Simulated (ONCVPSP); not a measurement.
# Fr, ONCV: a sweep of the radius of the local potential

One potential is built and tested. Then the radius of the local potential is changed, to learn what it costs or gains.

Method: ONCVPSP 4.0.1, PBEsol, scalar-relativistic.

1 further run of the same task is left out (it didn't finish).

### Step 1. Starting point

Typed settings, in words:

* element: francium (Fr, Z = 87)
* type: optimised norm-conserving Vanderbilt (ONCV)
* frozen core: [Xe] 4f14 5d10
* valence charge: 9
* reference configuration: 6s2 6p6 7s1
* partial waves: 6s+7s: rc 2.55 bohr, ncon 4, nbas 7, qcut 3.9 1/bohr, 2 projectors; 6p: rc 3.25 bohr, ncon 3, nbas 7, qcut 3.6 1/bohr, 2 projectors, debl 0.4 Ha; d scattering state at 0.44 Ha: rc 3.20 bohr, ncon 3, nbas 8, qcut 2.5 1/bohr, 2 projectors, debl 0.7 Ha; f scattering state at 0.32 Ha: rc 2.75 bohr, ncon 4, nbas 8, qcut 4.7 1/bohr, 1 projector
* local potential: polynomial inside 2.20 bohr (lpopt 5, dvloc0 3 Ha)
* core correction: Teter function, parameters optimised by the program

The nodes and maxima of the atom's own shells, from an earlier all-electron run, set the scale for the radii.

All-electron outer shells of the reference configuration (PBEsol, scalar-relativistic, ld1.x):

```csv
shell,level (eV),outermost node (bohr),outermost maximum (bohr)
6s,-28.53,0.88,1.58
6p,-12.24,1.01,1.93
7s,-2.17,2.12,4.58
7p,-0.58,2.81,6.92
6d,-0.21,1.29,4.75
```

### Step 2. The first potential

Fr.dat reads:

```
# ATOM AND REFERENCE CONFIGURATION
# atsym  z   nc   nv     iexc    psfile
  Fr 87.00   13    3  -116133      upf
#
#   n    l    f
    1    0    2.00
    2    0    2.00
    2    1    6.00
    3    0    2.00
    3    1    6.00
    3    2   10.00
    4    0    2.00
    4    1    6.00
    4    2   10.00
    4    3   14.00
    5    0    2.00
    5    1    6.00
    5    2   10.00
    6    0    2.00
    6    1    6.00
    7    0    1.00
#
# PSEUDOPOTENTIAL AND OPTIMIZATION
# lmax
    3
#
#   l,   rc,      ep,       ncon, nbas, qcut
    0    2.55    0.00    4    7    3.90
    1    3.25    0.00    3    7    3.60
    2    3.20    0.44    3    8    2.50
    3    2.75    0.32    4    8    4.70
#
# LOCAL POTENTIAL
# lloc, lpopt,  rc(5),   dvloc0
    4    5    2.20    3.00
#
# VANDERBILT-KLEINMAN-BYLANDER PROJECTORs
# l, nproj, debl
    0    2    1.50
    1    2    0.40
    2    2    0.70
    3    1    3.50
#
# MODEL CORE CHARGE
# icmod, fcfact, rcfact
    4    0.75    0.00
#
# LOG DERIVATIVE ANALYSIS
# epsh1, epsh2, depsh
   -3.00    5.00    0.02
#
# OUTPUT GRID
# rlmax, drl
    6.00    0.01
#
# TEST CONFIGURATIONS
# ncnf
    4
# nvcnf
#   n    l    f
    3
    6    0    2.00
    6    1    6.00
    7    0    0.00
#
    3
    6    0    2.00
    6    1    6.00
    7    0    0.50
#
    4
    6    0    2.00
    6    1    6.00
    7    0    0.00
    7    1    1.00
#
    3
    6    0    1.00
    6    1    6.00
    7    0    1.00
#
```

The run is started by

```bash
$ oncvpsp.x < Fr.dat > Fr.out
```

Output in Fr.out (without the consistency checks and plot data):

```text
ONCVPSP  (Optimized Norm-Conservinng Vanderbilt PSeudopotential)
scalar-relativistic version 4.0.1

#   n    l    f        energy (Ha)
    1    0    2.00    -3.7258929E+03
    2    0    2.00    -6.8161316E+02
    2    1    6.00    -5.7597133E+02
    3    0    2.00    -1.6812709E+02
    3    1    6.00    -1.3837012E+02
    3    2   10.00    -1.1037925E+02
    4    0    2.00    -4.0662511E+01
    4    1    6.00    -3.0927027E+01
    4    2   10.00    -2.0402502E+01
    4    3   14.00    -8.9750435E+00
    5    0    2.00    -8.1506278E+00
    5    1    6.00    -5.2736654E+00
    5    2   10.00    -2.1173089E+00
    6    0    2.00    -1.0485650E+00
    6    1    6.00    -4.4997080E-01
    7    0    1.00    -7.9745428E-02

Reference configufation results
  iterations    26
  all-electron total energy (Ha)   -2.42524199D+04

Begin loop to  construct optimized pseudo wave functions
and semi-local pseudopoentials for all angular momenta

Calculating optimized projector #   1

 for l=   0

    Fraction of norm inside rc  0.906360
    Optimizing pswf for qcut=   3.90 a_B^-1,  ecut=   7.61 Ha
    Residual kinetic energy error=  1.72D-04 Ha

    Energy error per electron        Cutoff
         Ha          eV             Ha
         0.01000     0.27211        4.68
         0.00100     0.02721        6.43
         0.00010     0.00272       10.13
         0.00001     0.00027       19.41

Calculating optimized projector #   2

 for l=   0

    Fraction of norm inside rc  0.039121
    Optimizing pswf for qcut=   3.90 a_B^-1,  ecut=   7.61 Ha
    Residual kinetic energy error=  6.73D-05 Ha

    Energy error per electron        Cutoff
         Ha          eV             Ha
         0.01000     0.27211        1.81
         0.00100     0.02721        5.50
         0.00010     0.00272        7.33
         0.00001     0.00027       13.86

WARNING wellstate: negative energy specified for n= 7 l=  1
WARNING scattering state with energy  0.25000000
WARNING will be used for the first projector

   Wellstate for l =  1  n =  7
     eigenvalue =   0.2500
     asymptotic potential =   0.7500
     half-point radius =  5.3757

Calculating optimized projector #   1

 for l=   1

    Fraction of norm inside rc  0.892068
    Optimizing pswf for qcut=   3.60 a_B^-1,  ecut=   6.50 Ha
    Residual kinetic energy error=  5.44D-07 Ha

    Energy error per electron        Cutoff
         Ha          eV             Ha
         0.01000     0.27211        2.34
         0.00100     0.02721        3.23
         0.00010     0.00272        3.88
         0.00001     0.00027        4.62

Calculating optimized projector #   2

 for l=   1

    Fraction of norm inside rc  0.197021
    Optimizing pswf for qcut=   3.60 a_B^-1,  ecut=   6.50 Ha
    Residual kinetic energy error=  1.22D-05 Ha

    Energy error per electron        Cutoff
         Ha          eV             Ha
         0.01000     0.27211        2.24
         0.00100     0.02721        3.12
         0.00010     0.00272        4.05
         0.00001     0.00027        7.45

WARNING wellstate: moderately localized bound state found for n= 6 l=  2
WARNING scattering state with energy  0.05000000
WARNING will be used for the first projector

   Wellstate for l =  2  n =  6
     eigenvalue =   0.0500
     asymptotic potential =   0.5500
     half-point radius =  6.8104

   Wellstate for l =  2  n =  7
     eigenvalue =   0.7500
     asymptotic potential =   1.2500
     half-point radius =  5.0922

Calculating optimized projector #   1

 for l=   2

    Fraction of norm inside rc  0.396415
    Optimizing pswf for qcut=   2.49 a_B^-1,  ecut=   3.11 Ha
    Residual kinetic energy error=  3.06D-04 Ha

    Energy error per electron        Cutoff
         Ha          eV             Ha
         0.01000     0.27211        1.85
         0.00100     0.02721        2.67
         0.00010     0.00272        4.25
         0.00001     0.00027       16.08

Calculating optimized projector #   2

 for l=   2

    Fraction of norm inside rc  0.323241
    Optimizing pswf for qcut=   2.49 a_B^-1,  ecut=   3.11 Ha
    Residual kinetic energy error=  1.05D-03 Ha

    Energy error per electron        Cutoff
         Ha          eV             Ha
         0.01000     0.27211        2.50
         0.00100     0.02721        3.16
         0.00010     0.00272        4.48
         0.00001     0.00027       18.11

   Wellstate for l =  3  n =  6
     eigenvalue =   0.3200
     asymptotic potential =   0.8200
     half-point radius = 10.7189

Calculating optimized projector #   1

 for l=   3

    Fraction of norm inside rc  0.374391
    Optimizing pswf for qcut=   4.70 a_B^-1,  ecut=  11.05 Ha
    Residual kinetic energy error=  6.32D-04 Ha

    Energy error per electron        Cutoff
         Ha          eV             Ha
         0.01000     0.27211        8.51
         0.00100     0.02721       10.98
         0.00010     0.00272       29.79
         0.00001     0.00027       37.72

Construct Vanderbilt / Kleinmman-Bylander projectors

B matrix Hermiticity error, ll=   0
   1   2    5.4047E-05

  Orthonormal projector coefficients  2.4090E+00 -4.8675E-01

B matrix Hermiticity error, ll=   1
   1   2    5.2469E-05

  Orthonormal projector coefficients -3.8473E-01  3.6583E-01

B matrix Hermiticity error, ll=   2
   1   2    3.7754E-05

  Orthonormal projector coefficients  4.3381E-01  2.2283E-01

Model core correction analysis
  based on d2Exc/dn_idn_j

d2excae - all-electron derivatives

   -2.177828D-02   -1.694545D-02   -1.178171D-03
   -1.694541D-02   -1.897151D-02   -3.482568D-03
   -1.177177D-03   -3.477998D-03   -3.272834D-02

d2excps - pseudofunction derivatives with no core correction

   -3.359754D-02   -2.303465D-02   -1.979662D-03
   -2.303596D-02   -2.134523D-02   -3.918682D-03
   -1.978969D-03   -3.914107D-03   -3.279921D-02

rms 2nd derivative error    4.957298E-03

rmatch, rhocmatch    1.5369    1.6950

Coarse scan for minimum error
  matrix elements: rms 2nd-derivative errors (mHa)
  column index : amplitude prefactor to rhocmatch
  row index : scale prefactor to rmatch

         1.500  2.000  2.500  3.000  3.500  4.000  4.500  5.000  5.500  6.000

  1.0    3.699  3.438  3.217  3.027  2.859  2.709  2.573  2.449  2.335  2.229
  1.1    3.349  3.010  2.722  2.470  2.248  2.049  1.867  1.702  1.549  1.407
  1.2    2.962  2.540  2.179  1.865  1.586  1.337  1.112  0.907  0.722  0.555
  1.3    2.549  2.042  1.612  1.239  0.915  0.637  0.419  0.316  0.378  0.530
  1.4    2.125  1.542  1.059  0.672  0.437  0.470  0.680  0.928  1.174  1.407
  1.5    1.710  1.082  0.644  0.553  0.794  1.119  1.442  1.746  2.030  2.293
  1.6    1.335  0.768  0.702  1.036  1.445  1.839  2.204  2.538  2.845  3.128
  1.7    1.052  0.793  1.141  1.629  2.100  2.531  2.921  3.275  3.597  3.892
  1.8    0.943  1.112  1.658  2.215  2.722  3.176  3.583  3.949  4.280  4.582
  1.9    1.052  1.535  2.179  2.778  3.309  3.780  4.198  4.572  4.909  5.214

Nelder-Mead iteration
 converged in  21 steps
amplitude prefactor, scale prefactor
    9.1548    1.1613

Optimized Teter model core charge

d2excps - pseudofunction derivatives with core correction

   -2.156825D-02   -1.726378D-02   -1.176124D-03
   -1.726378D-02   -1.843694D-02   -3.546851D-03
   -1.175114D-03   -3.542252D-03   -3.274166D-02

rms 2nd derivative error    2.451807E-04

Pseudoatom total energy  -19.703585

Diagnostic tests using Vanderbilt-Kleinman-Bylander pseudopotentials
  1 or more projectors used as specified by nproj input data

   l    rcore       rmatch      e in        delta e   norm test  slope test

   0   2.5554115   2.6329993  -1.0485650  -0.0000000   1.0001046   1.0001041
   0   2.5554115   2.6329993  -0.0797454   0.0000007   1.0000206   1.0000182

   1   3.2657132   3.3648674  -0.4499708   0.0000030   1.0000744   1.0000814
   1   3.2657132   3.3648674   0.2500000   0.0000171   1.0000729   1.0000729

   2   3.2076288   3.3050194   0.0500000  -0.0000201   1.0000441   1.0000441
   2   3.2076288   3.3050194   0.7500000   0.0000012   1.0000845   1.0000845

   3   2.7620694   2.8459318   0.3200000   0.0000011   1.0000027   1.0000027

 Testing for bound ghosts
   n   l    E NL Schr. Eq   E Basis Diag.   E Cutoff

   1   0       -1.048565       -1.048558     29.08
   2   0       -0.079745       -0.042086     29.08

   2   1       -0.449968       -0.449946     20.98

   3   2       -0.007588        0.009780     33.36

 Testing for highly-localized positive-energy ghosts
       l    <radius>/rc     E Basis Diag.   E Cutoff

Test configuration 0

   n   l     f        eae           eps        diff
   1   0  2.0000-3725.89292583
   2   0  2.0000 -681.61315925
   2   1  6.0000 -575.97132875
   3   0  2.0000 -168.12708931
   3   1  6.0000 -138.37012183
   3   2 10.0000 -110.37925153
   4   0  2.0000  -40.66251118
   4   1  6.0000  -30.92702658
   4   2 10.0000  -20.40250219
   4   3 14.0000   -8.97504346
   5   0  2.0000   -8.15062782
   5   1  6.0000   -5.27366543
   5   2 10.0000   -2.11730889
   6   0  2.0000   -1.04856500   -1.04856502   -2.12D-08
   6   1  6.0000   -0.44997080   -0.44996783    2.98D-06
   7   0  1.0000   -0.07974543   -0.07974477    6.57D-07

    Total energies and differences
      AE_ref= -2.42524199D+04  AE_tst= -2.42524199D+04  dif=  0.00D+00
      PS_ref= -1.97035852D+01  PS_tst= -1.97035852D+01  dif=  2.49D-14
      PSP excitation error= -2.49D-14

Test configuration 1

   n   l     f        eae           eps        diff
   1   0  2.0000-3726.08800031
   2   0  2.0000 -681.80819298
   2   1  6.0000 -576.16634395
   3   0  2.0000 -168.32215060
   3   1  6.0000 -138.56517940
   3   2 10.0000 -110.57431086
   4   0  2.0000  -40.85754523
   4   1  6.0000  -31.12204959
   4   2 10.0000  -20.59751623
   4   3 14.0000   -9.17005460
   5   0  2.0000   -8.34547495
   5   1  6.0000   -5.46841937
   5   2 10.0000   -2.31187002
   6   0  2.0000   -1.24264738   -1.24268159   -3.42D-05
   6   1  6.0000   -0.64120160   -0.64109413    1.07D-04

    Total energies and differences
      AE_ref= -2.42524199D+04  AE_tst= -2.42522740D+04  dif=  1.46D-01
      PS_ref= -1.97035852D+01  PS_tst= -1.95576467D+01  dif=  1.46D-01
      PSP excitation error= -6.09D-06

Test configuration 2

   n   l     f        eae           eps        diff
   1   0  2.0000-3725.98442620
   2   0  2.0000 -681.70464425
   2   1  6.0000 -576.06280693
   3   0  2.0000 -168.21858461
   3   1  6.0000 -138.46161576
   3   2 10.0000 -110.47074608
   4   0  2.0000  -40.75399664
   4   1  6.0000  -31.01850798
   4   2 10.0000  -20.49398029
   4   3 14.0000   -9.06652049
   5   0  2.0000   -8.24204451
   5   1  6.0000   -5.36504755
   5   2 10.0000   -2.20861867
   6   0  2.0000   -1.13973534   -1.13974929   -1.40D-05
   6   1  6.0000   -0.54016417   -0.54012480    3.94D-05
   7   0  0.5000   -0.14481288   -0.14481191    9.73D-07

    Total energies and differences
      AE_ref= -2.42524199D+04  AE_tst= -2.42523640D+04  dif=  5.59D-02
      PS_ref= -1.97035852D+01  PS_tst= -1.96476937D+01  dif=  5.59D-02
      PSP excitation error= -3.62D-06

Test configuration 3

   n   l     f        eae           eps        diff
   1   0  2.0000-3725.94870823
   2   0  2.0000 -681.66897305
   2   1  6.0000 -576.02711869
   3   0  2.0000 -168.18297198
   3   1  6.0000 -138.42600092
   3   2 10.0000 -110.43513146
   4   0  2.0000  -40.71840415
   4   1  6.0000  -30.98291355
   4   2 10.0000  -20.45838510
   4   3 14.0000   -9.03092764
   5   0  2.0000   -8.20644821
   5   1  6.0000   -5.32942748
   5   2 10.0000   -2.17296827
   6   0  2.0000   -1.10429466   -1.10428090    1.38D-05
   6   1  6.0000   -0.50375069   -0.50362201    1.29D-04
   7   1  1.0000   -0.04619898   -0.04619842    5.56D-07

    Total energies and differences
      AE_ref= -2.42524199D+04  AE_tst= -2.42523614D+04  dif=  5.85D-02
      PS_ref= -1.97035852D+01  PS_tst= -1.96450619D+01  dif=  5.85D-02
      PSP excitation error=  7.66D-06

Test configuration 4

   n   l     f        eae           eps        diff
   1   0  2.0000-3726.31994049
   2   0  2.0000 -682.03740871
   2   1  6.0000 -576.39549505
   3   0  2.0000 -168.55105863
   3   1  6.0000 -138.79405551
   3   2 10.0000 -110.80313122
   4   0  2.0000  -41.08568618
   4   1  6.0000  -31.34998989
   4   2 10.0000  -20.82524473
   4   3 14.0000   -9.39766153
   5   0  2.0000   -8.56932439
   5   1  6.0000   -5.69046232
   5   2 10.0000   -2.52745868
   6   0  1.0000   -1.41464438   -1.41859371   -3.95D-03
   6   1  6.0000   -0.78233360   -0.78493490   -2.60D-03
   7   0  1.0000   -0.27834725   -0.27855033   -2.03D-04

    Total energies and differences
      AE_ref= -2.42524199D+04  AE_tst= -2.42511929D+04  dif=  1.23D+00
      PS_ref= -1.97035852D+01  PS_tst= -1.84742459D+01  dif=  1.23D+00
      PSP excitation error= -2.27D-03
```

It took 12 s on 1 thread of Intel Xeon Platinum 8375C at 2.90GHz, shared host.

The projector energies used in the p channel were -0.450, 0.250 Ha; the program set a typed value aside. The projector energies used in the d channel were 0.050, 0.750 Ha; the program set a typed value aside.

All-electron and pseudo partial waves u(r) = r·R(r), from the program's wave files:

| r (bohr) | 6p AE | 6p PS | 6s AE | 6s PS |
| --- | --- | --- | --- | --- |
| 0.163 | -0.0776 | 0.0139 | -0.0804 | 0.0755 |
| 0.325 | 0.2323 | 0.0541 | 0.2491 | 0.1577 |
| 0.488 | -0.1585 | 0.1175 | -0.3295 | 0.2520 |
| 0.650 | -0.3854 | 0.1983 | -0.4665 | 0.3571 |
| 0.813 | -0.2993 | 0.2909 | -0.1694 | 0.4696 |
| 0.975 | -0.0553 | 0.3868 | 0.2372 | 0.5801 |
| 1.138 | 0.2144 | 0.4803 | 0.5739 | 0.6803 |
| 1.300 | 0.4403 | 0.5639 | 0.7851 | 0.7596 |
| 1.463 | 0.6048 | 0.6333 | 0.8840 | 0.8110 |
| 1.625 | 0.7074 | 0.6843 | 0.8987 | 0.8287 |
| 1.788 | 0.7599 | 0.7157 | 0.8586 | 0.8119 |
| 1.950 | 0.7732 | 0.7272 | 0.7872 | 0.7642 |
| 2.113 | 0.7584 | 0.7202 | 0.7006 | 0.6928 |
| 2.275 | 0.7250 | 0.6976 | 0.6107 | 0.6092 |
| 2.438 | 0.6794 | 0.6624 | 0.5232 | 0.5231 |
| 2.600 | 0.6277 | 0.6185 | 0.4431 | 0.4430 |
| 2.763 | 0.5729 | 0.5689 | 0.3711 | 0.3710 |
| 2.925 | 0.5184 | 0.5171 | 0.3086 | 0.3086 |
| 3.088 | 0.4653 | 0.4651 | 0.2546 | 0.2546 |
| 3.250 | 0.4155 | 0.4154 | 0.2093 | 0.2092 |
| 3.413 | 0.3689 | 0.3689 | 0.1710 | 0.1710 |
| 3.575 | 0.3265 | 0.3265 | 0.1394 | 0.1393 |
| 3.738 | 0.2878 | 0.2878 | 0.1131 | 0.1131 |
| 3.900 | 0.2532 | 0.2532 | 0.0917 | 0.0917 |
| 4.063 | 0.2221 | 0.2221 | 0.0741 | 0.0740 |
| 4.225 | 0.1947 | 0.1947 | 0.0598 | 0.0598 |

Densities times 4π (e/bohr³); a dash where the program caps the true core:

| r (bohr) | pseudo valence | true core | model core |
| --- | --- | --- | --- |
| 0.163 | 0.4899 | – | 15.11 |
| 0.488 | 0.9036 | – | 12.23 |
| 0.813 | 1.463 | – | 7.941 |
| 1.138 | 1.81 | 11.6 | 4.053 |
| 1.463 | 1.755 | 2.435 | 1.565 |
| 1.788 | 1.378 | 0.4953 | 0.4248 |
| 2.113 | 0.9121 | 0.1021 | 0.06865 |
| 2.438 | 0.5379 | 0.02144 | 0.003749 |
| 2.763 | 0.2982 | 0.004577 | 0.0001009 |
| 3.088 | 0.1613 | 0.0009921 | 0.00027 |
| 3.413 | 0.08851 | 0.0002176 | 2.27e-05 |
| 3.738 | 0.0511 | 4.831e-05 | 8.868e-06 |
| 4.063 | 0.03157 | 1.088e-05 | 1.083e-05 |

### Step 3. Transferability, from the output's test configurations

The tests as a table, with energies relative to 6s2 6p6 7s1.

| valence configuration | charge | ΔE all-electron (eV) | error AE − PS (meV) |
| --- | --- | --- | --- |
| 6s2 6p6 7s0 | +1 | 3.971 | -0.2 |
| 6s2 6p6 7s0.5 | +0.5 | 1.521 | -0.1 |
| 6s2 6p6 7s0 7p1 | 0 | 1.593 | +0.2 |
| 6s1 6p6 7s1 | +1 | 33.390 | -62 |

### Step 4. Logarithmic derivatives

Taken from the files of the generation run. The phase is arctan(r·R′/R) of the radial function R, unwrapped, with energies in Ha. A pole is an energy at which the radial function vanishes at the test radius. The pseudo phase is shifted by a multiple of π to meet the all-electron one at the reference energy. Levels narrower than the energy grid can be missing from the poles. The last column is the largest difference on the grid between −0.5 and +0.5 Ha.

| channel | radius (bohr) | reference (Ha) | poles AE | poles PS | window around the reference with phases within 0.05 rad (Ha) | largest difference near zero (rad) |
| --- | --- | --- | --- | --- | --- | --- |
| s | 2.59 | -0.08 | -0.75, 3.44 | -0.75, 3.20 | below 3.8 | 0.000 |
| p | 3.31 | -0.45 | -0.28, 2.10 | -0.28, 1.94, 4.23 | below 2.3 | 0.000 |
| d | 3.25 | 0.05 | -2.10, 0.70, 3.42 | 0.70, 3.19 | -2.1 to 1.6 | 0.001 |
| f | 2.80 | 0.32 | 0.64, 3.04 | 0.67, 4.60 | below 0.8 | 0.026 |

Phases (rad) along the scan:

| E (Ha) | f AE | f PS | d AE | d PS |
| --- | --- | --- | --- | --- |
| -2.98 | 1.407 | 1.407 | 1.423 | -1.718 |
| -2.54 | 1.393 | 1.393 | 1.408 | -1.732 |
| -2.10 | 1.373 | 1.374 | -1.730 | -1.753 |
| -1.66 | 1.347 | 1.348 | -1.781 | -1.782 |
| -1.22 | 1.308 | 1.310 | -1.829 | -1.830 |
| -0.78 | 1.239 | 1.243 | -1.929 | -1.929 |
| -0.34 | 1.075 | 1.086 | -2.279 | -2.279 |
| 0.10 | 0.132 | 0.157 | -4.121 | -4.121 |
| 0.54 | -1.470 | -1.458 | -4.640 | -4.640 |
| 0.98 | -1.858 | -1.763 | -4.814 | -4.814 |
| 1.42 | -3.112 | -2.131 | -5.077 | -5.082 |
| 1.86 | -4.361 | -3.459 | -6.925 | -7.009 |
| 2.30 | -4.574 | -4.290 | -7.633 | -7.656 |
| 2.74 | -4.667 | -4.496 | -7.763 | -7.782 |
| 3.18 | -4.732 | -4.586 | -7.827 | -7.852 |
| 3.62 | -4.798 | -4.639 | -7.875 | -7.921 |
| 4.06 | -4.904 | -4.676 | -7.927 | -8.060 |
| 4.50 | -5.250 | -4.706 | -8.014 | -9.788 |
| 4.94 | -7.162 | -4.733 | -8.346 | -10.810 |

### Step 5. Convergence and ghost test

Read off the output, the cutoffs (Ha) at which the residual kinetic energy of the hardest occupied pseudo-wave falls to 1 and 0.1 mHa per electron: 6.4 Ha and 10 Ha.

The program's own ghost test: no bound ghost flagged; no localised positive-energy state flagged.

Cutoff (Ha) at which the first wave of each channel reaches a given error (Ha per electron):

| error | s | p | d | f |
| --- | --- | --- | --- | --- |
| 1.0e-02 | 4.7 | 2.3 | 1.9 | 8.5 |
| 3.2e-03 | 5.6 | 2.8 | 2.3 | 9.6 |
| 1.0e-03 | 6.4 | 3.2 | 2.7 | 11.0 |
| 3.2e-04 | 7.3 | 3.5 | 3.1 | 14.7 |
| 1.0e-04 | 10.1 | 3.9 | 4.3 | 29.8 |
| 3.2e-05 | 16.9 | 4.2 | 6.9 | 34.1 |
| 1.0e-05 | 19.4 | 4.6 | 16.1 | 37.7 |

(Continued in part 2 of 3.)
